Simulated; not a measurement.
# BaY2Si2: what a guessed cell relaxes into, part 3 of 3

Aim: relax a trial structure of BaY2Si2 and see where it ends.

DFT PBE, scalar-relativistic, plane waves, PAW.

## (4) Full relaxation

The end of the coarse run is made exact in the group found at a tolerance of 0.06 Å and reduced to its primitive cell.

input.yaml

```yaml
crystal:
  lattice:
    - [4.0361291956, 0.0, 0.0]
    - [-2.0180645978, 3.4953904163, 0.0]
    - [0.0, 0.0, 11.1213501458]
  atoms:
    - { symbol: Ba, position: [0.0, 0.0, 0.0] }
    - { symbol: "Y", position: [0.0, 0.0, 0.3327972584] }
    - { symbol: "Y", position: [0.0, 0.0, 0.6672027416] }
    - { symbol: Si, position: [0.3333333333, 0.6666666667, 0.5] }
    - { symbol: Si, position: [0.6666666667, 0.3333333333, 0.5] }
basis:
  ecutwfc: 420
kpoints:
  mp_grid: { grid: [12, 12, 4] }
hamiltonian:
  xc: pbe
scf:
  occupations: { method: gaussian, width: 0.1 }
output:
  forces: true
  stress: true
  eigenvalues: true
relax:
  adjacent_minimum: "off"
  f_tol: 0.01
  max_steps: 80
  cell: { stress_tol: 0.05 }
```

Started as:

```sh
$ dft run input.yaml --threads 1 --pin off --max-ram 2560MiB --backend cpu --events-out ev --progress --plain --runs-dir out
```

Output:

```text
Warning: RAYON_NUM_THREADS=1 ignored (pool sized by the plan → 1); use --threads N
Engine: dft, x86_64-unknown-linux-gnu
Pseudopotentials: kind: paw
Pseudopotential: Ba, paw, valence charge 10, recommended cutoff 420 eV (normal), Ba.paw
Pseudopotential: Y, paw, valence charge 11, recommended cutoff 420 eV (normal), Y.paw
Pseudopotential: Si, paw, valence charge 4, recommended cutoff 420 eV (normal), Si.paw
Functional definition: PBE
  parameter kappa = 0.804
  parameter beta = 0.06672455060314922
  exchange = pbe_x(kappa = kappa, mu = beta*pi^2/3)
  correlation = pbe_c(beta = beta)
Crystal: 5 atoms, lattice volume = 156.898 Å³
Basis set: ecut = 420 eV, 3049 PW (Γ), exchange–correlation on 54×54×150 points (8 copies of the dense FFT grid, shifted against one another)
Bands: 25, of which v1, the nominal top of the filled ones, is band 20 counted from 1 (19 counted from 0)
Symmetry: 24 space group operations
Space group: P6/mmm (ITA 191), of the structure as read, at distance tolerance 5.4e-5 Å
k-points: 57 of 576
Non-local potential: Ba, projectors of the file, l = 0: 3, l = 1: 2, l = 2: 2, l = 3: 2
Non-local potential: Y, projectors of the file, l = 0: 3, l = 1: 2, l = 2: 2, l = 3: 1
Non-local potential: Si, projectors of the file, l = 0: 2, l = 1: 2, l = 2: 2
PAW form: soft (Blöchl's): semilocal exchange-correlation on the pseudo side does not see the compensation charge
PAW one-centre angular grid: Ba, 194 points (default); XC on 64 Gauss nodes
PAW one-centre angular grid: Y, 590 points (default); XC on 64 Gauss nodes
PAW one-centre angular grid: Si, 110 points (default); XC on 64 Gauss nodes
Initial density: superposition of atomic densities (neutral atoms: chi_scale 0, normalization atom), corrected by the library's trained network
Initial wavefunctions: pseudopotential atomic-orbital guess
Functional: x = pbe(κ = 0.804, μ = 0.2195149727645171), c = pbe(β = 0.06672455060314922)
SCF iter   1: F=—  HF=-14919.782367 eV  |F-HF|=—  |Δ(HF+E_count)|=         —  Δρ=2.86e-3  dr2=2.24e-1  ethr=1.77e-3  ⟨swp⟩=8.1  Hψ=8059  notcnv=0
preconditioner: auto → Kerker (q_TF=auto, 2.173 Å⁻¹)  [metal: Δε(μ)=0.017 eV  Ē_g=4.806 eV  σ=0.100 eV  W_gap=0.10  n_scr=36 (ndim 8)  ℏωp=11.9 eV  f_vac=0.000  D(μ)=2.39/eV (n_scr^D=4)]
SCF iter   2: F=—  HF=-14919.772115 eV  |F-HF|=—  |Δ(HF+E_count)|=   1.03e-2  Δρ=1.52e-3  dr2=4.63e-2  ethr=5.59e-4  ⟨swp⟩=1.0  Hψ=1883  notcnv=0
SCF iter   3: F=—  HF=-14919.769307 eV  |F-HF|=—  |Δ(HF+E_count)|=   2.81e-3  Δρ=3.78e-4  dr2=6.74e-4  ethr=1.16e-4  ⟨swp⟩=1.3  Hψ=1444  notcnv=0
SCF iter   4: F=—  HF=-14919.769396 eV  |F-HF|=—  |Δ(HF+E_count)|=   8.86e-5  Δρ=1.13e-4  dr2=9.63e-5  ethr=1.68e-6  ⟨swp⟩=2.0  Hψ=1697  notcnv=0
SCF iter   5: F=—  HF=-14919.769408 eV  |F-HF|=—  |Δ(HF+E_count)|=   1.17e-5  Δρ=2.95e-5  dr2=7.24e-6  ethr=2.41e-7  ⟨swp⟩=1.0  Hψ=1427  notcnv=0
SCF iter   6: F=—  HF=-14919.769408 eV  |F-HF|=—  |Δ(HF+E_count)|=   1.16e-8  Δρ=6.74e-6  dr2=2.66e-7  ethr=1.81e-8  ⟨swp⟩=1.4  Hψ=1453  notcnv=0
SCF iter   7: F=-14919.769408 eV  HF=-14919.769408 eV  |F-HF|=1.59e-8  |Δ(HF+E_count)|=  3.71e-10  Δρ=1.40e-6  dr2=1.98e-8  ethr=2.50e-10  ⟨swp⟩=7.1  Hψ=6438  notcnv=0
SCF 1 converged in 7 iterations: F = -14919.769408 eV  dr2 = 1.98e-8
relax step   1: F+E_penalty+E_count = -14919.76940764 eV  Δ(F+E_penalty+E_count) = +0.000e0 eV  max|allowed force component| = 4.336e-2 eV/Å  Δτ_max = 0.0000 Å  P = -0.306 GPa  Ω = 156.898 Å³  (7 SCF iters, dr2 threshold 1.00e-7 eV, accepted)
Crystal: 5 atoms, lattice volume = 156.210 Å³
Initial density: handed on by an earlier stage of this run
Initial wavefunctions: those handed on with the density
iter 1 solved again at ethr=1.62e-6 eV; its pass at ethr=3.10e-3 eV (dr2=6.47e-4 eV) is discarded
SCF iter   1: F=—  HF=-14919.770545 eV  |F-HF|=—  |Δ(HF+E_count)|=         —  Δρ=3.12e-4  dr2=6.85e-4  ethr=1.62e-6  ⟨swp⟩=2.4  Hψ=7800  notcnv=0
preconditioner: auto → Kerker (q_TF=auto, 2.174 Å⁻¹)  [metal: Δε(μ)=0.009 eV  Ē_g=4.755 eV  σ=0.100 eV  W_gap=0.05  n_scr=36 (ndim 8)  ℏωp=11.9 eV  f_vac=0.000  D(μ)=2.44/eV (n_scr^D=4)]
SCF iter   2: F=—  HF=-14919.770453 eV  |F-HF|=—  |Δ(HF+E_count)|=   9.22e-5  Δρ=1.77e-4  dr2=2.41e-4  ethr=1.62e-6  ⟨swp⟩=1.1  Hψ=1433  notcnv=0
SCF iter   3: F=—  HF=-14919.770418 eV  |F-HF|=—  |Δ(HF+E_count)|=   3.54e-5  Δρ=2.91e-5  dr2=5.44e-6  ethr=6.03e-7  ⟨swp⟩=2.0  Hψ=1583  notcnv=0
SCF iter   4: F=-14919.770416 eV  HF=-14919.770416 eV  |F-HF|=7.81e-8  |Δ(HF+E_count)|=   1.50e-6  Δρ=8.16e-6  dr2=2.15e-7  ethr=1.03e-9  ⟨swp⟩=4.9  Hψ=6905  notcnv=0
SCF 2 converged in 4 iterations: F = -14919.770416 eV  dr2 = 2.15e-7
relax step   2: F+E_penalty+E_count = -14919.77041623 eV  Δ(F+E_penalty+E_count) = -1.009e-3 eV  max|allowed force component| = 3.619e-2 eV/Å  Δτ_max = 0.0059 Å  P = +0.006 GPa  Ω = 156.210 Å³  energy of the carried Pulay correction = +3.442e-5 eV  (4 SCF iters, dr2 threshold 4.12e-7 eV, accepted)
Crystal: 5 atoms, lattice volume = 155.913 Å³
iter 1 solved again at ethr=2.19e-5 eV; its pass at ethr=3.10e-3 eV (dr2=8.75e-3 eV) is discarded
SCF iter   1: F=—  HF=-14919.771253 eV  |F-HF|=—  |Δ(HF+E_count)|=         —  Δρ=5.36e-4  dr2=8.69e-3  ethr=2.19e-5  ⟨swp⟩=1.0  Hψ=6604  notcnv=0
preconditioner: auto → Kerker (q_TF=auto, 2.175 Å⁻¹)  [metal: Δε(μ)=0.031 eV  Ē_g=4.746 eV  σ=0.100 eV  W_gap=0.17  n_scr=36 (ndim 8)  ℏωp=11.9 eV  f_vac=0.000  D(μ)=2.39/eV (n_scr^D=4)]
SCF iter   2: F=—  HF=-14919.770848 eV  |F-HF|=—  |Δ(HF+E_count)|=   4.05e-4  Δρ=2.80e-4  dr2=2.44e-3  ethr=2.17e-5  ⟨swp⟩=1.0  Hψ=1425  notcnv=0
SCF iter   3: F=—  HF=-14919.770671 eV  |F-HF|=—  |Δ(HF+E_count)|=   1.77e-4  Δρ=5.06e-5  dr2=1.90e-5  ethr=6.10e-6  ⟨swp⟩=1.3  Hψ=1445  notcnv=0
SCF iter   4: F=—  HF=-14919.770682 eV  |F-HF|=—  |Δ(HF+E_count)|=   1.08e-5  Δρ=1.47e-5  dr2=7.21e-7  ethr=4.75e-8  ⟨swp⟩=2.0  Hψ=1760  notcnv=0
SCF iter   5: F=—  HF=-14919.770682 eV  |F-HF|=—  |Δ(HF+E_count)|=   1.36e-7  Δρ=4.76e-6  dr2=1.04e-7  ethr=2.05e-10  ⟨swp⟩=7.1  Hψ=6851  notcnv=0
SCF iter   6: F=-14919.770682 eV  HF=-14919.770682 eV  |F-HF|=4.38e-10  |Δ(HF+E_count)|=   1.86e-8  Δρ=1.27e-6  dr2=4.53e-9  ethr=2.05e-10  ⟨swp⟩=4.0  Hψ=4347  notcnv=0
SCF 3 converged in 6 iterations: F = -14919.770682 eV  dr2 = 4.53e-9
relax step   3: F+E_penalty+E_count = -14919.77068170 eV  Δ(F+E_penalty+E_count) = -2.655e-4 eV  max|allowed force component| = 1.032e-2 eV/Å  Δτ_max = 0.0062 Å  P = +0.011 GPa  Ω = 155.913 Å³  energy of the carried Pulay correction = +4.929e-5 eV  (6 SCF iters, dr2 threshold 8.19e-8 eV, accepted)
Crystal: 5 atoms, lattice volume = 156.016 Å³
iter 1 solved again at ethr=1.54e-6 eV; its pass at ethr=3.10e-3 eV (dr2=6.17e-4 eV) is discarded
SCF iter   1: F=—  HF=-14919.770741 eV  |F-HF|=—  |Δ(HF+E_count)|=         —  Δρ=1.41e-4  dr2=6.13e-4  ethr=1.54e-6  ⟨swp⟩=1.0  Hψ=6585  notcnv=0
preconditioner: auto → Kerker (q_TF=auto, 2.175 Å⁻¹)  [metal: Δε(μ)=0.016 eV  Ē_g=4.759 eV  σ=0.100 eV  W_gap=0.09  n_scr=36 (ndim 8)  ℏωp=11.9 eV  f_vac=0.000  D(μ)=2.47/eV (n_scr^D=4)]
SCF iter   2: F=—  HF=-14919.770712 eV  |F-HF|=—  |Δ(HF+E_count)|=   2.88e-5  Δρ=7.30e-5  dr2=1.66e-4  ethr=1.53e-6  ⟨swp⟩=1.0  Hψ=1425  notcnv=0
SCF iter   3: F=—  HF=-14919.770701 eV  |F-HF|=—  |Δ(HF+E_count)|=   1.17e-5  Δρ=1.30e-5  dr2=1.36e-6  ethr=4.15e-7  ⟨swp⟩=1.3  Hψ=1443  notcnv=0
SCF iter   4: F=—  HF=-14919.770712 eV  |F-HF|=—  |Δ(HF+E_count)|=   1.13e-5  Δρ=4.12e-6  dr2=5.26e-8  ethr=3.40e-9  ⟨swp⟩=2.0  Hψ=1788  notcnv=0
SCF iter   5: F=—  HF=-14919.770712 eV  |F-HF|=—  |Δ(HF+E_count)|=   8.62e-9  Δρ=1.28e-6  dr2=9.53e-9  ethr=1.66e-11  ⟨swp⟩=6.0  Hψ=6349  notcnv=0
SCF iter   6: F=-14919.770712 eV  HF=-14919.770712 eV  |F-HF|=9.64e-11  |Δ(HF+E_count)|=   1.58e-9  Δρ=3.72e-7  dr2=4.64e-10  ethr=1.66e-11  ⟨swp⟩=4.0  Hψ=4282  notcnv=0
SCF 4 converged in 6 iterations: F = -14919.770712 eV  dr2 = 4.64e-10
relax step   4: F+E_penalty+E_count = -14919.77071207 eV  Δ(F+E_penalty+E_count) = -3.037e-5 eV  max|allowed force component| = 1.311e-4 eV/Å  Δτ_max = 0.0015 Å  P = +0.000 GPa  Ω = 156.016 Å³  energy of the carried Pulay correction = +4.411e-5 eV  (6 SCF iters, dr2 threshold 6.66e-9 eV, accepted)
Initial wavefunctions: pseudopotential atomic-orbital guess (no wavefunctions were taken with the density)
iter 1 solved again at ethr=2.91e-6 eV; its pass at ethr=3.10e-3 eV (dr2=1.17e-3 eV) is discarded
SCF iter   1: F=—  HF=-14919.770660 eV  |F-HF|=—  |Δ(HF+E_count)|=         —  Δρ=3.04e-6  dr2=1.45e-8  ethr=2.91e-6  ⟨swp⟩=2.8  Hψ=11249  notcnv=0
eigensolver tolerance schedule: the retry pair's looser diagonalisation over-reported the residual by 80490.79 of it (diagonalisation noise at an unbounded share of the residual, at the tolerance the schedule requests for it); recorded, not acted on — ethr = c·dr2/N_el stays at c = 1.0e-1
preconditioner: auto → Kerker (q_TF=auto, 2.175 Å⁻¹)  [metal: Δε(μ)=0.014 eV  Ē_g=4.755 eV  σ=0.100 eV  W_gap=0.08  n_scr=36 (ndim 8)  ℏωp=11.9 eV  f_vac=0.000  D(μ)=2.46/eV (n_scr^D=4)]
SCF iter   2: F=—  HF=-14919.770672 eV  |F-HF|=—  |Δ(HF+E_count)|=   1.20e-5  Δρ=1.59e-6  dr2=3.68e-9  ethr=3.62e-11  ⟨swp⟩=3.7  Hψ=3583  notcnv=0
SCF iter   3: F=—  HF=-14919.770672 eV  |F-HF|=—  |Δ(HF+E_count)|=  9.75e-10  Δρ=1.09e-6  dr2=1.51e-9  ethr=9.19e-12  ⟨swp⟩=1.0  Hψ=1425  notcnv=0
SCF iter   4: F=—  HF=-14919.770672 eV  |F-HF|=—  |Δ(HF+E_count)|=  8.82e-10  Δρ=1.41e-7  dr2=1.24e-10  ethr=3.77e-12  ⟨swp⟩=2.4  Hψ=1738  notcnv=0
SCF iter   5: F=-14919.770672 eV  HF=-14919.770672 eV  |F-HF|=2.55e-11  |Δ(HF+E_count)|=  7.28e-12  Δρ=7.82e-8  dr2=2.85e-11  ethr=1.00e-12  ⟨swp⟩=5.2  Hψ=4981  notcnv=0
SCF 5 converged in 5 iterations: F = -14919.770672 eV  dr2 = 2.85e-11
relax step   5: F+E_penalty+E_count = -14919.77067162 eV  Δ(F+E_penalty+E_count) = +4.045e-5 eV  max|allowed force component| = 1.291e-4 eV/Å  Δτ_max = 0.0000 Å  P = -0.000 GPa  Ω = 156.016 Å³  stress off target by 1.58e-3 GPa  SCF on the basis re-selected at this cell (its energy is not comparable with the rows above)  (5 SCF iters)
basis re-selected at this cell: Δ(F+E_penalty+E_count) = +4.045e-5 eV, ΔP = -0.000 GPa vs the last step (what re-selecting the basis moved, of the pressure what is left beyond the Pulay correction that the steps carried, after the strain that the cell walked since its last selection, with what the two solves' SCF thresholds leave and, on support functions, any second-order correction that the steps lacked; it is no measure of the basis error at this ecutwfc). This SCF's stress stands 1.58e-3 GPa from its target on what of the cell is left free (relax.cell.stress_tol is 5.00e-2 GPa) and its largest allowed force component is 1.29e-4 eV/Å (relax.f_tol is 1.00e-2 eV/Å): within both
SCF converged after 5 iterations
Free energy (F): -14919.770672 eV
Harris-Foulkes:  -14919.770672 eV  (|F-HF|=2.55e-11)
Internal energy: -14919.758396 eV  (E = F + TS)
E sigma→0 (E₀):  -14919.764534 eV
Entropy (-TS):   -0.012275 eV (-2.455 meV/atom)
Fermi energy:    8.110407 eV
--- Per-component energies (eV) ---
  E_band       = -319.425884
  E_kinetic    = 862.681509
  E_local      = -2265.865375  (includes V_loc(G=0)·N_el)
  E_nonlocal   = 208.238513
  E_hartree    = 825.832966
  E_xc         = -626.275735
  E_vxc        = -629.041774  (∫ρ·V_xc dr)
  E_paw        = -11902.183487  (= ΣΔE_a)
  E_vpaw       = -147.104529  (= ΣTr[D̂ρ^β])
  E_aug_tail   = 0.000015  (compensation charges beyond the density's cutoff)
  E_ewald      = -2022.186802
  E_smearing   = -0.012275  (= −TS)
  E_closure    = -0.000000  (closes the sum)
  Σ components = -14919.770672   (vs F -14919.770672, Δ=0.00e0)
--- Forces (eV/Å), atoms counted from 1 ---
  atom   1  Ba     0.00000000     0.00000000     0.00000000
  atom   2  Y     -0.00000000     0.00000000     0.00012907
  atom   3  Y      0.00000000    -0.00000000    -0.00012907
  atom   4  Si    -0.00000000     0.00000000    -0.00000000
  atom   5  Si    -0.00000000    -0.00000000     0.00000000
  max |Σ_I F_I| component: 1.48e-16 eV/Å
--- Stress (GPa, compression-positive) ---
       -0.000940       0.000000       0.000000
        0.000000      -0.000940       0.000000
        0.000000       0.000000       0.001578
  P = ⅓ Tr σ = -0.0001 GPa (-0.001 kbar)
--- Band table (eV; the first three rows and the last of 57) ---
  k-point 0: bands = ["-34.6731", "-34.6650", "-20.6969", "-14.8719", "-14.7157", "-14.5978", "-14.5978", "-14.5819", "-14.5819", "-5.9307", "-5.4735", "-5.4735", "-3.4635", "3.1628", "5.0675", "5.0675", "5.6528", "7.1721", "7.5832", "7.5832", "7.8007", "7.9543", "8.1214", "9.2550", "9.2550"]
  k-point 1: bands = ["-34.6731", "-34.6650", "-20.6969", "-14.8729", "-14.7146", "-14.5978", "-14.5978", "-14.5819", "-14.5819", "-5.9317", "-5.4735", "-5.4735", "-3.4616", "3.1428", "5.0676", "5.0676", "5.8114", "6.8736", "7.5798", "7.5798", "7.8007", "8.0075", "8.2563", "9.2471", "9.2471"]
  k-point 2: bands = ["-34.6731", "-34.6650", "-20.6969", "-14.8739", "-14.7136", "-14.5978", "-14.5978", "-14.5819", "-14.5819", "-5.9327", "-5.4735", "-5.4735", "-3.4597", "3.1235", "5.0676", "5.0676", "6.0836", "6.5042", "7.5765", "7.5765", "7.8007", "8.0730", "8.3276", "9.2395", "9.2395"]
  k-point 56: bands = ["-34.6616", "-34.6539", "-20.5883", "-14.8222", "-14.7153", "-14.7153", "-14.6882", "-14.6881", "-14.6881", "-6.0882", "-6.0882", "-5.7653", "-0.7420", "-0.7420", "2.5951", "5.8763", "5.8763", "7.8273", "7.8273", "8.6487", "8.6487", "8.8578", "9.6820", "9.6946", "9.6946"]
--- Relaxed structure (4 steps of the walk, 4 accepted, 1 SCFs on fresh bases) ---
  F+E_penalty+E_count = -14919.77067162 eV   max|allowed force component| = 1.291e-4 eV/Å   (the final SCF, on the basis selected at the relaxed cell)
  cell:  # Å, volume = 156.0162 Å³
    - [4.023660403253253, 0.0, -1.5012795094282336e-35]
    - [-2.0118302016266263, 3.484592125418856, -1.6419820914049588e-19]
    - [-4.136699863170076e-35, -5.224325639382591e-19, 11.127473348074734]
  atoms:
    - { symbol: Ba, position: [-3.7783908692058144e-34, -1.7849824499914305e-34, 4.6794412186507645e-20] }
    - { symbol: Y, position: [3.129491713724275e-21, 6.2589834274486166e-21, 0.33290357057394965] }
    - { symbol: Y, position: [-3.1294917137240013e-21, -6.258983427448147e-21, 0.6670964294260505] }
    - { symbol: Si, position: [0.3333333333333333, 0.6666666666666667, 0.49999999999999994] }
    - { symbol: Si, position: [0.6666666666666667, 0.3333333333333333, 0.49999999999999994] }
```

It took 97 s on 1 thread of Intel Xeon Platinum 8259CL at 2.50GHz (Skylake/Cascade Lake), shared host; peak memory 0.59 GiB.

Step by step:

| step | energy from step 1 (eV/cell) | largest force component (eV/Å) | pressure (GPa) | volume (Å³) |
| --- | --- | --- | --- | --- |
| 1 | 0.0000 | 0.0434 | -0.31 | 156.90 |
| 2 | -0.0010 | 0.0362 | 0.01 | 156.21 |
| 3 | -0.0013 | 0.0103 | 0.01 | 155.91 |
| 4 | -0.0013 | 0.0001 | 0.00 | 156.02 |
| 5 | -0.0013 | 0.0001 | 0.00 | 156.02 |

Step 1 is the start. Step 5 repeats the geometry before it on a plane-wave basis chosen anew for that cell, so its energy need not be comparable with the rows above.

|  | before | after | change |
| --- | --- | --- | --- |
| a (Å) | 4.036 | 4.024 | -0.3 % |
| b (Å) | 4.036 | 4.024 | -0.3 % |
| c (Å) | 11.121 | 11.127 | +0.1 % |
| volume (Å³/atom) | 31.38 | 31.20 | -0.6 % |
| shortest distance (Å) | 2.330 | 2.323 | -0.3 % |
| space group (0.01 Å) | P6/mmm | P6/mmm | same |

The run keeps the 24 symmetry operations of the start, so it could not have lowered the symmetry.

## (5) A run with other settings

input.yaml

```yaml
crystal:
  lattice:
    - [4.0236604033, 0.0, 0.0]
    - [-2.0118302016, 3.4845921254, 0.0]
    - [0.0, 0.0, 11.1274733481]
  atoms:
    - { symbol: Ba, position: [0.0, 0.0, 0.0] }
    - { symbol: "Y", position: [0.0, 0.0, 0.3329035706] }
    - { symbol: "Y", position: [0.0, 0.0, 0.6670964294] }
    - { symbol: Si, position: [0.3333333333, 0.6666666667, 0.5] }
    - { symbol: Si, position: [0.6666666667, 0.3333333333, 0.5] }
basis:
  ecutwfc: 420
kpoints:
  mp_grid: { grid: [12, 12, 4] }
hamiltonian:
  xc: pbe
  hubbard: { sites: [{ species: "Y", l: d, u_eff: 20.0 }] }
scf:
  occupations: { method: gaussian, width: 0.1 }
  max_iter: 100
output:
  forces: true
  eigenvalues: true
  stress: true
```

Started as:

```sh
$ dft run input.yaml --threads 1 --pin off --max-ram 2560MiB --backend cpu --events-out ev --progress --plain --runs-dir out
```

Output, cut to the lines that bear on the results:

```text
Warning: RAYON_NUM_THREADS=1 ignored (pool sized by the plan → 1); use --threads N
Ba: projections on atomic orbitals take those of the free atom [Kr 4d10] 5s2 5p6 6s2, of charge +0.00 (hamiltonian.pseudopotentials.projection_atoms); the dataset's partial waves leave at most 9.7e-6 of an orbital's norm unspanned inside its sphere
[...]
  atom   3  Y      0.00000000     0.00000000     4.60639505
  atom   4  Si    -0.00000000    -0.00000000     0.00000000
  atom   5  Si     0.00000000     0.00000000     0.00000000
[...]
--- Stress (GPa, compression-positive) ---
       26.166443       0.000000       0.000000
        0.000000      26.166443       0.000000
        0.000000       0.000000      31.987429
  P = ⅓ Tr σ = 28.1068 GPa (281.068 kbar)
--- Band table (eV; the first three rows and the last of 57) ---
[... band rows left out ...]
[...]
Occupation matrices written to <dir>
```

Wall time 31 s (1 thread of Intel Xeon Platinum 8259CL at 2.50GHz (Skylake/Cascade Lake), shared host); peak memory 0.72 GiB.

## (6) Checking the result

The program finished normally, with warnings (filled band counts differ across k points). It gives a pressure of 28 GPa and a largest force of 4.6 eV/Å, far from the sound run.

In the input, hamiltonian.hubbard.sites is [{species: Y, l: d, u_eff: 20.0}]. The U is far outside the few eV that correlated shells need; it reshapes the shell's occupations.

The way back: delete hamiltonian.hubbard.sites.

```
    run     ending                                                   energy change  pressure (GPa)  gap (eV)  force (eV/Å)  cycles  time
 step 4  converged                                                               0             0.0      0.00          0.00       -  97 s
altered  converged  +4.17 eV/atom (Hubbard term changed: no physical gain or loss)            28.1      0.00          4.61       9  31 s
```

Changing the Hubbard U moves the energy by +4.17 eV/atom, and the pressure goes from 0.0 to 28.1 GPa and the largest force goes from 0.00 to 4.61 eV/Å. The U term adds an energy of its own, so the shift says nothing about which run is better.

## (7) Outcome

This closing draws on all 3 parts. Changes of volume or cell count from the first structure of part 1.

| quantity | value |
| --- | --- |
| symmetry at the end (tolerance 0.05 Å) | space group P6/mmm (No. 191) |
| conventional cell | a = 4.024 Å, b = 4.024 Å, c = 11.127 Å, α = 90.00°, β = 90.00°, γ = 120.00° |
| volume | 31.20 Å³/atom |
| energy over the elements | -0.25 eV/atom |
| gap on the mesh | none (metal) |

In words: The space group P6/mmm (No. 191) is kept, and the volume per atom grows by 40.2 % from the first guess. It lies below the elements, which doesn't yet make it stable: competing phases were not computed in this session. No finished test with a distortion of lower symmetry is shown, so the end may be a saddle point.
